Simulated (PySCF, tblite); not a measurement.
# C₈H₉NO: deprotonation, part 2 of 4

tblite 0.8.0 and PySCF 2.14.0. Atoms count from 0.

### 10 Single point (C8H9NO): wB97X-D3(BJ)/ma-def2-SVP in dichloromethane

Geometry: PBE0-D3(BJ)/ma-def2-SVP.

What the job is given:

```
{"job": {"kind": "sp", "xc": "wB97X", "basis": "ma-def2-SVP", "d3": "d3bj", "grid": 2, "solvent": "dichloromethane"}, "charge": 0, "multiplicity": 1}
C     -3.123471     0.614899    -0.001635
C     -2.154977    -0.426882    -0.511334
O     -2.553481    -1.368924    -1.170617
C     -0.713557    -0.273590    -0.189692
C      0.188784    -1.247043    -0.647974
C      1.542812    -1.156629    -0.380938
C      2.056189    -0.073994     0.362174
N      3.393043     0.002923     0.656632
C      1.156397     0.904416     0.824490
C     -0.199728     0.800882     0.551232
H     -2.875900     1.610594    -0.401179
H     -3.087563     0.682905     1.096571
H     -4.137623     0.341032    -0.315606
H     -0.211090    -2.083615    -1.225520
H      2.225078    -1.929533    -0.745062
H      3.769181     0.875666     0.997258
H      4.038698    -0.581788     0.146148
H      1.532514     1.750320     1.405816
H     -0.866466     1.580198     0.925939
```

The program printed:

```text
final grid: 160216 points
cycle   1  E = -440.1540126425  dE = -1.759e-03  |g| = 3.429e-02  |ddm| = 1.506e+00
cycle   2  E = -440.1541324207  dE = -1.198e-04  |g| = 3.484e-02  |ddm| = 3.063e-01
cycle   3  E = -440.1543692440  dE = -2.368e-04  |g| = 6.479e-03  |ddm| = 1.164e-01
cycle   4  E = -440.1543904156  dE = -2.117e-05  |g| = 2.788e-03  |ddm| = 6.298e-02
cycle   5  E = -440.1543952699  dE = -4.854e-06  |g| = 8.200e-04  |ddm| = 2.522e-02
cycle   6  E = -440.1543958978  dE = -6.279e-07  |g| = 4.299e-04  |ddm| = 9.550e-03
cycle   7  E = -440.1543960781  dE = -1.803e-07  |g| = 1.165e-04  |ddm| = 6.203e-03
cycle   8  E = -440.1543960955  dE = -1.734e-08  |g| = 5.282e-05  |ddm| = 1.699e-03
cycle   9  E = -440.1543960974  dE = -1.960e-09  |g| = 1.648e-05  |ddm| = 5.857e-04
converged SCF energy = -440.1543960974
```

It took 20 s on 1 thread of Arm Neoverse V1, shared host; peak memory 1.4 GiB.

### 11 Single point (C₈H₈NO−, CC([O-])=C1C=CC(=N)C=C1): wB97X-D3(BJ)/ma-def2-SVP in dichloromethane

Geometry: PBE0-D3(BJ)/ma-def2-SVP.

What the job is given:

```
{"job": {"kind": "sp", "xc": "wB97X", "basis": "ma-def2-SVP", "d3": "d3bj", "grid": 2, "solvent": "dichloromethane"}, "charge": -1, "multiplicity": 1}
C     -3.094164     0.659225     0.105391
C     -2.160621    -0.434028    -0.407732
O     -2.668264    -1.398086    -0.995720
C     -0.744330    -0.285540    -0.177944
C      0.162688    -1.274274    -0.649193
C      1.516112    -1.183011    -0.450803
C      2.130381    -0.073675     0.259901
N      3.416343     0.070504     0.487998
C      1.187246     0.922548     0.729232
C     -0.163545     0.814077     0.517638
H     -2.832463     1.644435    -0.311433
H     -3.044487     0.744872     1.202603
H     -4.120621     0.403182    -0.188272
H     -0.263694    -2.126330    -1.187220
H      2.178243    -1.968453    -0.834347
H      3.914280    -0.726827     0.083237
H      1.601834     1.778049     1.269661
H     -0.811491     1.607059     0.904162
```

The program printed:

```text
final grid: 154840 points
cycle   1  E = -439.6394958691  dE = -2.644e-03  |g| = 3.956e-02  |ddm| = 2.653e+00
cycle   2  E = -439.6397390244  dE = -2.432e-04  |g| = 3.638e-02  |ddm| = 7.833e-01
cycle   3  E = -439.6400407594  dE = -3.017e-04  |g| = 8.229e-03  |ddm| = 1.814e-01
cycle   4  E = -439.6400763475  dE = -3.559e-05  |g| = 3.896e-03  |ddm| = 1.696e-01
cycle   5  E = -439.6400875283  dE = -1.118e-05  |g| = 1.215e-03  |ddm| = 7.284e-02
cycle   6  E = -439.6400893617  dE = -1.833e-06  |g| = 8.800e-04  |ddm| = 1.514e-02
cycle   7  E = -439.6400900814  dE = -7.197e-07  |g| = 2.910e-04  |ddm| = 9.717e-03
cycle   8  E = -439.6400902092  dE = -1.278e-07  |g| = 1.422e-04  |ddm| = 3.752e-03
cycle   9  E = -439.6400902264  dE = -1.724e-08  |g| = 4.182e-05  |ddm| = 2.987e-03
cycle  10  E = -439.6400902282  dE = -1.728e-09  |g| = 2.258e-05  |ddm| = 1.606e-03
converged SCF energy = -439.6400902282
```

Run time: 20 s. Hardware: 1 thread of Arm Neoverse V1, shared host; peak memory 1.3 GiB.

### 12 Single point (C8H9NO): wB97X-D3(BJ)/ma-def2-SVP in 1,4-dioxane

Geometry: PBE0-D3(BJ)/ma-def2-SVP.

What the job is given:

```
{"job": {"kind": "sp", "xc": "wB97X", "basis": "ma-def2-SVP", "d3": "d3bj", "grid": 2, "solvent": "1,4-dioxane"}, "charge": 0, "multiplicity": 1}
C     -3.123471     0.614899    -0.001635
C     -2.154977    -0.426882    -0.511334
O     -2.553481    -1.368924    -1.170617
C     -0.713557    -0.273590    -0.189692
C      0.188784    -1.247043    -0.647974
C      1.542812    -1.156629    -0.380938
C      2.056189    -0.073994     0.362174
N      3.393043     0.002923     0.656632
C      1.156397     0.904416     0.824490
C     -0.199728     0.800882     0.551232
H     -2.875900     1.610594    -0.401179
H     -3.087563     0.682905     1.096571
H     -4.137623     0.341032    -0.315606
H     -0.211090    -2.083615    -1.225520
H      2.225078    -1.929533    -0.745062
H      3.769181     0.875666     0.997258
H      4.038698    -0.581788     0.146148
H      1.532514     1.750320     1.405816
H     -0.866466     1.580198     0.925939
```

The program printed:

```text
final grid: 160216 points
cycle   1  E = -440.1469034054  dE = -4.748e-04  |g| = 1.953e-02  |ddm| = 8.274e-01
cycle   2  E = -440.1469128019  dE = -9.397e-06  |g| = 2.144e-02  |ddm| = 1.459e-01
cycle   3  E = -440.1470001602  dE = -8.736e-05  |g| = 2.987e-03  |ddm| = 7.278e-02
cycle   4  E = -440.1470037722  dE = -3.612e-06  |g| = 1.382e-03  |ddm| = 2.648e-02
cycle   5  E = -440.1470048445  dE = -1.072e-06  |g| = 4.490e-04  |ddm| = 1.255e-02
cycle   6  E = -440.1470049937  dE = -1.492e-07  |g| = 2.031e-04  |ddm| = 5.574e-03
cycle   7  E = -440.1470050294  dE = -3.567e-08  |g| = 5.920e-05  |ddm| = 3.048e-03
cycle   8  E = -440.1470050335  dE = -4.109e-09  |g| = 2.565e-05  |ddm| = 8.614e-04
converged SCF energy = -440.1470050335
```

Run time: 18 s. Hardware: 1 thread of Arm Neoverse V1, shared host; peak memory 1.4 GiB.

### 13 Single point (C₈H₈NO−, CC([O-])=C1C=CC(=N)C=C1): wB97X-D3(BJ)/ma-def2-SVP in 1,4-dioxane

Geometry: PBE0-D3(BJ)/ma-def2-SVP.

What the job is given:

```
{"job": {"kind": "sp", "xc": "wB97X", "basis": "ma-def2-SVP", "d3": "d3bj", "grid": 2, "solvent": "1,4-dioxane"}, "charge": -1, "multiplicity": 1}
C     -3.094164     0.659225     0.105391
C     -2.160621    -0.434028    -0.407732
O     -2.668264    -1.398086    -0.995720
C     -0.744330    -0.285540    -0.177944
C      0.162688    -1.274274    -0.649193
C      1.516112    -1.183011    -0.450803
C      2.130381    -0.073675     0.259901
N      3.416343     0.070504     0.487998
C      1.187246     0.922548     0.729232
C     -0.163545     0.814077     0.517638
H     -2.832463     1.644435    -0.311433
H     -3.044487     0.744872     1.202603
H     -4.120621     0.403182    -0.188272
H     -0.263694    -2.126330    -1.187220
H      2.178243    -1.968453    -0.834347
H      3.914280    -0.726827     0.083237
H      1.601834     1.778049     1.269661
H     -0.811491     1.607059     0.904162
```

The program printed:

```text
final grid: 154840 points
cycle   1  E = -439.6074833369  dE = -7.399e-04  |g| = 2.254e-02  |ddm| = 1.601e+00
cycle   2  E = -439.6075210465  dE = -3.771e-05  |g| = 2.248e-02  |ddm| = 3.634e-01
cycle   3  E = -439.6076322144  dE = -1.112e-04  |g| = 4.028e-03  |ddm| = 1.061e-01
cycle   4  E = -439.6076387990  dE = -6.585e-06  |g| = 1.783e-03  |ddm| = 5.645e-02
cycle   5  E = -439.6076409688  dE = -2.170e-06  |g| = 6.056e-04  |ddm| = 2.710e-02
cycle   6  E = -439.6076412815  dE = -3.127e-07  |g| = 3.834e-04  |ddm| = 7.408e-03
cycle   7  E = -439.6076413894  dE = -1.079e-07  |g| = 1.232e-04  |ddm| = 5.601e-03
cycle   8  E = -439.6076414092  dE = -1.979e-08  |g| = 6.045e-05  |ddm| = 2.740e-03
cycle   9  E = -439.6076414120  dE = -2.783e-09  |g| = 1.788e-05  |ddm| = 9.407e-04
converged SCF energy = -439.6076414120
```

It took 18 s on 1 thread of Arm Neoverse V1, shared host; peak memory 1.3 GiB.

### 14 Optimising the geometry with GFN2-xTB

This step treats C8H8NO−, `C=C([O-])c1ccc(N)cc1`.

What the job is given:

```
{"job": {"kind": "relax", "xc": "GFN2-xTB", "basis": "xTB"}, "charge": -1, "multiplicity": 1}
C     -3.107200     0.608800    -0.006900
C     -2.165700    -0.418200    -0.534300
O     -2.536000    -1.376500    -1.167400
C     -0.716100    -0.259000    -0.210300
C      0.185600    -1.250900    -0.636600
C      1.531800    -1.158400    -0.389700
C      2.056600    -0.068200     0.351200
N      3.404500     0.011900     0.661700
C      1.165400     0.897600     0.823300
C     -0.209100     0.798200     0.556500
H     -3.094500     0.678900     1.089700
H     -4.146100     0.334300    -0.315700
H     -0.222300    -2.081300    -1.208900
H      2.232500    -1.931500    -0.753900
H      3.761700     0.892600     0.997800
H      4.032300    -0.579900     0.167200
H      1.533700     1.756500     1.408800
H     -0.870000     1.568800     0.922400
```

The program printed:

```text
step      E/eV     max force
  0    -770.47595    5.073
  1    -770.68313    3.040
  2    -770.82036    1.253
  3    -770.93627    1.594
  4    -771.03794    1.699
  5    -771.18636    1.050
  6    -771.21446    0.602
  7    -771.23993    0.475
  8    -771.27061    0.340
  9    -771.28168    0.301
 10    -771.29858    0.291
 11    -771.31175    0.286
 12    -771.32294    0.318
 13    -771.32987    0.191
 14    -771.33416    0.202
 15    -771.33765    0.140
 16    -771.34054    0.121
 17    -771.34236    0.109
 18    -771.34373    0.092
 19    -771.34505    0.087
 20    -771.34645    0.091
 21    -771.34768    0.091
 22    -771.34870    0.084
 23    -771.34960    0.061
 24    -771.35039    0.060
 25    -771.35100    0.053
 26    -771.35141    0.037
 27    -771.35166    0.038
 28    -771.35180    0.029
 29    -771.35188    0.023
 30    -771.35194    0.020
 31    -771.35201    0.020
 32    -771.35209    0.022
 33    -771.35217    0.022
 34    -771.35224    0.021
 35    -771.35231    0.024
 36    -771.35240    0.024
 37    -771.35249    0.028
 38    -771.35259    0.028
 39    -771.35268    0.024
 40    -771.35278    0.031
 41    -771.35290    0.034
 42    -771.35307    0.043
 43    -771.35329    0.039
 44    -771.35359    0.044
 45    -771.35398    0.050
 46    -771.35447    0.068
 47    -771.35513    0.096
 48    -771.35599    0.097
 49    -771.35704    0.077
 50    -771.35809    0.093
 51    -771.35897    0.081
 52    -771.35964    0.065
 53    -771.36010    0.101
 54    -771.35950    0.213
 55    -771.36085    0.043
 56    -771.36109    0.033
 57    -771.36145    0.034
 58    -771.36153    0.026
 59    -771.36170    0.028
 60    -771.36180    0.027
 61    -771.36187    0.019
 62    -771.36192    0.017
 63    -771.36200    0.020
 64    -771.36210    0.024
 65    -771.36221    0.024
 66    -771.36229    0.025
 67    -771.36236    0.022
 68    -771.36243    0.027
 69    -771.36250    0.027
 70    -771.36256    0.018
 71    -771.36260    0.015
 72    -771.36263    0.014
 73    -771.36268    0.021
 74    -771.36272    0.022
 75    -771.36276    0.014
 76    -771.36279    0.015
 77    -771.36282    0.017
 78    -771.36284    0.016
 79    -771.36286    0.014
 80    -771.36289    0.013
 81    -771.36291    0.014
 82    -771.36294    0.012
 83    -771.36295    0.008
```

Relaxation path: (not every step is listed)

| step | energy from step 0 (eV) | largest force (eV/Å) |
| --- | --- | --- |
| 0 | 0.0000 | 5.0729 |
| 1 | -0.2072 | 3.0400 |
| 2 | -0.3444 | 1.2525 |
| 3 | -0.4603 | 1.5936 |
| 4 | -0.5620 | 1.6991 |
| 5 | -0.7104 | 1.0495 |
| 6 | -0.7385 | 0.6019 |
| 7 | -0.7640 | 0.4745 |
| 8 | -0.7947 | 0.3398 |
| 15 | -0.8617 | 0.1402 |
| 22 | -0.8727 | 0.0838 |
| 29 | -0.8759 | 0.0226 |
| 36 | -0.8764 | 0.0235 |
| 43 | -0.8773 | 0.0393 |
| 50 | -0.8821 | 0.0929 |
| 57 | -0.8855 | 0.0340 |
| 64 | -0.8862 | 0.0237 |
| 71 | -0.8867 | 0.0148 |
| 78 | -0.8869 | 0.0157 |
| 79 | -0.8869 | 0.0144 |
| 80 | -0.8869 | 0.0128 |
| 81 | -0.8870 | 0.0136 |
| 82 | -0.8870 | 0.0120 |
| 83 | -0.8870 | 0.0081 |

Distances of close pairs at the start and the end, largest changes first:

| bond | before (Å) | after (Å) | change (Å) |
| --- | --- | --- | --- |
| C0–C1 | 1.490 | 1.365 | -0.124 |
| C1–O2 | 1.207 | 1.270 | +0.063 |
| C0–H11 | 1.118 | 1.080 | -0.038 |
| C6–N7 | 1.386 | 1.415 | +0.030 |
| C5–C6 | 1.419 | 1.391 | -0.028 |
| C8–C9 | 1.404 | 1.382 | -0.021 |
| C5–H13 | 1.105 | 1.085 | -0.020 |
| C0–H10 | 1.099 | 1.080 | -0.019 |

The next job starts from the end point, and lists it.

### 15 Harmonic vibrations with GFN2-xTB

What the job is given:

```
{"job": {"kind": "ir", "xc": "GFN2-xTB", "basis": "xTB"}, "charge": -1, "multiplicity": 1}
C     -3.093799     0.211302     0.207646
C     -2.178545    -0.344603    -0.639280
O     -2.417013    -0.964707    -1.721411
C     -0.732804    -0.228597    -0.221292
C      0.150788    -1.243673    -0.586396
C      1.492209    -1.190522    -0.267874
C      2.005425    -0.096155     0.420182
N      3.370382    -0.050485     0.790575
C      1.141028     0.932263     0.777749
C     -0.203569     0.862990     0.463845
H     -2.813483     0.670838     1.143419
H     -4.151828     0.139052     0.004719
H     -0.249613    -2.076263    -1.147818
H      2.160641    -1.995215    -0.557461
H      3.710384     0.897917     0.887776
H      3.957671    -0.584265     0.162300
H      1.538481     1.798537     1.298029
H     -0.849133     1.685463     0.739860
```

The program printed:

```text
mode    cm-1     km/mol
  1      53.7      4.13
  2      89.7      4.33
  3     172.9      2.00
  4     246.6      3.41
  5     253.3     26.98
  6     324.8      8.10
  7     354.4      2.05
  8     370.6      0.20
  9     425.8      9.54
 10     480.6     17.54
 11     546.1      8.18
 12     553.8     33.25
 13     606.9      7.46
 14     615.5     17.80
 15     654.2     26.61
 16     688.9     17.78
 17     691.4      4.78
 18     775.8    270.70
 19     810.2    126.69
 20     853.9      0.16
 21     854.4     24.45
 22     897.8      0.42
 23     915.5      0.79
 24    1002.5     12.62
 25    1021.3      5.03
 26    1060.0      3.71
 27    1134.3      1.88
 28    1144.0     28.50
 29    1194.1     21.74
 30    1265.6     13.09
 31    1272.8     83.18
 32    1277.1     46.99
 33    1336.5     11.93
 34    1415.8      8.36
 35    1444.8     92.68
 36    1482.0     90.19
 37    1528.5     52.90
 38    1567.9      1.47
 39    1597.7     17.98
 40    1643.1    336.84
 41    2998.6    147.69
 42    3005.8    116.04
 43    3039.7     78.88
 44    3060.5    205.13
 45    3063.5     98.53
 46    3074.4     30.71
 47    3391.0     35.44
 48    3438.1      8.32
ZPE 357.064  H(298)-E 383.930  G(298)-E 268.664 kJ/mol  S 386.60 J/(mol K)
```

Which atoms move in the most intense modes:

| cm⁻¹ | km/mol | atoms |
| --- | --- | --- |
| 776 | 270.7 | H15 20 %, H14 20 %, N7 14 % |
| 810 | 126.7 | H16 14 %, H13 10 %, C3 10 % |
| 1445 | 92.7 | H10 41 %, H11 30 %, C1 11 % |
| 1643 | 336.8 | C1 54 %, C0 20 %, O2 10 % |
| 2999 | 147.7 | H16 81 %, H13 11 % |
| 3006 | 116.0 | H13 81 %, H16 11 % |
| 3060 | 205.1 | H11 75 %, H17 16 % |
| 3064 | 98.5 | H17 71 %, H11 13 % |

### 16 Relaxing the molecule at PBE0-D3(BJ)/ma-def2-SVP

This step treats C8H8NO−, `C=C([O-])c1ccc(N)cc1`.

Settings changed since step 15:

```diff
@@ -1,2 +1,2 @@
-{"job": {"kind": "ir", "xc": "GFN2-xTB", "basis": "xTB"}, "charge": -1, "multiplicity": 1}
+{"job": {"xc": "PBE0", "basis": "ma-def2-SVP", "d3": "d3bj", "grid": 1, "kind": "geom"}, "charge": -1, "multiplicity": 1}
 C     -3.093799     0.211302     0.207646
```

The program printed:

```text
step   0  E = -438.86357921  max force = 0.013596
step   1  E = -438.86627458  max force = 0.002548
step   2  E = -438.86649569  max force = 0.000745
step   3  E = -438.86673656  max force = 0.001603
step   4  E = -438.86689503  max force = 0.000726
step   5  E = -438.86695807  max force = 0.000379
step   6  E = -438.86698843  max force = 0.000842
step   7  E = -438.86699342  max force = 0.000421
optimisation converged
```

Wall time 3 min (1 thread of Arm Neoverse V1, shared host); peak memory 0.97 GiB.

The steps of the relaxation:

| step | energy from step 0 (eV) | largest force component (eV/Å) |
| --- | --- | --- |
| 0 | 0.0000 | 0.6991 |
| 1 | -0.0733 | 0.1310 |
| 2 | -0.0794 | 0.0383 |
| 3 | -0.0859 | 0.0824 |
| 4 | -0.0902 | 0.0373 |
| 5 | -0.0919 | 0.0195 |
| 6 | -0.0928 | 0.0433 |
| 7 | -0.0929 | 0.0216 |

Close pairs (by a distance rule), those that changed most:

| bond | before (Å) | after (Å) | change (Å) |
| --- | --- | --- | --- |
| C0–C1 | 1.365 | 1.387 | +0.022 |
| C1–C3 | 1.509 | 1.525 | +0.016 |
| C4–C5 | 1.380 | 1.394 | +0.015 |
| C0–H11 | 1.080 | 1.093 | +0.014 |
| C4–H12 | 1.081 | 1.094 | +0.013 |
| C0–H10 | 1.080 | 1.091 | +0.012 |
| C6–C8 | 1.390 | 1.402 | +0.012 |
| C8–C9 | 1.382 | 1.394 | +0.011 |

The end geometry stands in the next job.

| at the end point | value |
| --- | --- |
| point group (found at 0.08 Å tolerance) | C1 |
| rotational constants (GHz, main isotopes) | 3.771, 0.801, 0.661 |

### 17 Single point (C8H8NO−, C=C([O-])c1ccc(N)cc1): wB97X-D3(BJ)/ma-def2-SVP

Geometry: PBE0-D3(BJ)/ma-def2-SVP.

What the job is given:

```
{"job": {"kind": "sp", "xc": "wB97X", "basis": "ma-def2-SVP", "d3": "d3bj", "grid": 2}, "charge": -1, "multiplicity": 1}
C     -3.097118     0.592852     0.103598
C     -2.239260    -0.321849    -0.488613
O     -2.554718    -1.231515    -1.312027
C     -0.757423    -0.241523    -0.136085
C      0.117011    -1.112356    -0.798680
C      1.489939    -1.109298    -0.555703
C      2.048872    -0.226711     0.374867
N      3.428537    -0.242626     0.657856
C      1.184861     0.642164     1.055599
C     -0.185113     0.631006     0.799878
H     -2.759128     1.367910     0.793825
H     -4.162571     0.555886    -0.139427
H     -0.343026    -1.794278    -1.519960
H      2.143792    -1.804509    -1.095577
H      3.786426     0.652464     0.971257
H      3.990613    -0.597782    -0.107225
H      1.594349     1.333820     1.800643
H     -0.827162     1.321359     1.351253
```

The program printed:

```text
coarse grid: 15800 points
cycle   1  E = -439.2835585041  dE =  2.070e+00  |g| = 8.810e-01  |ddm| = 1.306e+01
cycle   2  E = -439.1816090697  dE =  1.019e-01  |g| = 1.223e+00  |ddm| = 5.614e+01
cycle   3  E = -439.4765842097  dE = -2.950e-01  |g| = 1.350e-01  |ddm| = 5.006e+01
cycle   4  E = -439.4805575987  dE = -3.973e-03  |g| = 6.041e-02  |ddm| = 1.355e+00
cycle   5  E = -439.4815959644  dE = -1.038e-03  |g| = 1.190e-02  |ddm| = 1.039e+00
cycle   6  E = -439.4816551721  dE = -5.921e-05  |g| = 4.846e-03  |ddm| = 3.367e-01
cycle   7  E = -439.4816679123  dE = -1.274e-05  |g| = 1.910e-03  |ddm| = 1.612e-01
cycle   8  E = -439.4816703603  dE = -2.448e-06  |g| = 7.551e-04  |ddm| = 7.805e-02
final grid: 154840 points
cycle   9  E = -439.5378350294  dE = -2.187e-05  |g| = 5.536e-03  |ddm| = 1.536e-01
cycle  10  E = -439.5378317508  dE =  3.279e-06  |g| = 7.186e-03  |ddm| = 7.027e-02
cycle  11  E = -439.5378412592  dE = -9.508e-06  |g| = 4.520e-04  |ddm| = 4.497e-02
cycle  12  E = -439.5378413155  dE = -5.632e-08  |g| = 2.039e-04  |ddm| = 2.968e-03
cycle  13  E = -439.5378413305  dE = -1.495e-08  |g| = 4.486e-05  |ddm| = 3.169e-03
cycle  14  E = -439.5378413317  dE = -1.171e-09  |g| = 2.268e-05  |ddm| = 8.030e-04
converged SCF energy = -439.5378413317
```

It took 18 s on 1 thread of Arm Neoverse V1, shared host; peak memory 1.1 GiB.

### 18 Single point (C₈H₈NO−, C=C([O-])c1ccc(N)cc1): wB97X-D3(BJ)/ma-def2-SVP in dichloromethane

Geometry: PBE0-D3(BJ)/ma-def2-SVP.

Settings changed since step 17:

```diff
@@ -1,2 +1,2 @@
-{"job": {"kind": "sp", "xc": "wB97X", "basis": "ma-def2-SVP", "d3": "d3bj", "grid": 2}, "charge": -1, "multiplicity": 1}
+{"job": {"kind": "sp", "xc": "wB97X", "basis": "ma-def2-SVP", "d3": "d3bj", "grid": 2, "solvent": "dichloromethane"}, "charge": -1, "multiplicity": 1}
 C     -3.097118     0.592852     0.103598
```

The program printed:

```text
final grid: 154840 points
cycle   1  E = -439.6297582454  dE = -5.364e-03  |g| = 4.961e-02  |ddm| = 3.975e+00
cycle   2  E = -439.6302990516  dE = -5.408e-04  |g| = 4.110e-02  |ddm| = 6.516e-01
cycle   3  E = -439.6307220344  dE = -4.230e-04  |g| = 1.010e-02  |ddm| = 1.800e-01
cycle   4  E = -439.6307702219  dE = -4.819e-05  |g| = 4.957e-03  |ddm| = 1.120e-01
cycle   5  E = -439.6307810155  dE = -1.079e-05  |g| = 1.342e-03  |ddm| = 4.665e-02
cycle   6  E = -439.6307819207  dE = -9.051e-07  |g| = 5.680e-04  |ddm| = 1.648e-02
cycle   7  E = -439.6307821348  dE = -2.141e-07  |g| = 1.433e-04  |ddm| = 1.117e-02
cycle   8  E = -439.6307821551  dE = -2.030e-08  |g| = 6.174e-05  |ddm| = 2.172e-03
cycle   9  E = -439.6307821580  dE = -2.960e-09  |g| = 2.146e-05  |ddm| = 7.060e-04
converged SCF energy = -439.6307821580
```

Run time: 18 s. Hardware: 1 thread of Arm Neoverse V1, shared host; peak memory 1.3 GiB.

### 19 Single point (C8H8NO−, C=C([O-])c1ccc(N)cc1): wB97X-D3(BJ)/ma-def2-SVP in 1,4-dioxane

Geometry: PBE0-D3(BJ)/ma-def2-SVP.

Settings changed since step 18:

```diff
@@ -1,2 +1,2 @@
-{"job": {"kind": "sp", "xc": "wB97X", "basis": "ma-def2-SVP", "d3": "d3bj", "grid": 2, "solvent": "dichloromethane"}, "charge": -1, "multiplicity": 1}
+{"job": {"kind": "sp", "xc": "wB97X", "basis": "ma-def2-SVP", "d3": "d3bj", "grid": 2, "solvent": "1,4-dioxane"}, "charge": -1, "multiplicity": 1}
 C     -3.097118     0.592852     0.103598
```

The program printed:

```text
final grid: 154840 points
cycle   1  E = -439.5909684845  dE = -1.558e-03  |g| = 2.914e-02  |ddm| = 2.521e+00
cycle   2  E = -439.5910661938  dE = -9.771e-05  |g| = 2.718e-02  |ddm| = 3.010e-01
cycle   3  E = -439.5912436318  dE = -1.774e-04  |g| = 4.679e-03  |ddm| = 1.257e-01
cycle   4  E = -439.5912522017  dE = -8.570e-06  |g| = 2.394e-03  |ddm| = 4.494e-02
cycle   5  E = -439.5912546153  dE = -2.414e-06  |g| = 7.701e-04  |ddm| = 2.358e-02
cycle   6  E = -439.5912548729  dE = -2.577e-07  |g| = 2.877e-04  |ddm| = 1.054e-02
cycle   7  E = -439.5912549255  dE = -5.258e-08  |g| = 7.783e-05  |ddm| = 6.532e-03
cycle   8  E = -439.5912549314  dE = -5.875e-09  |g| = 3.305e-05  |ddm| = 1.703e-03
converged SCF energy = -439.5912549314
```

Run time: 17 s. Hardware: 1 thread of Arm Neoverse V1, shared host; peak memory 1.3 GiB.

[end of part 2 of 4]
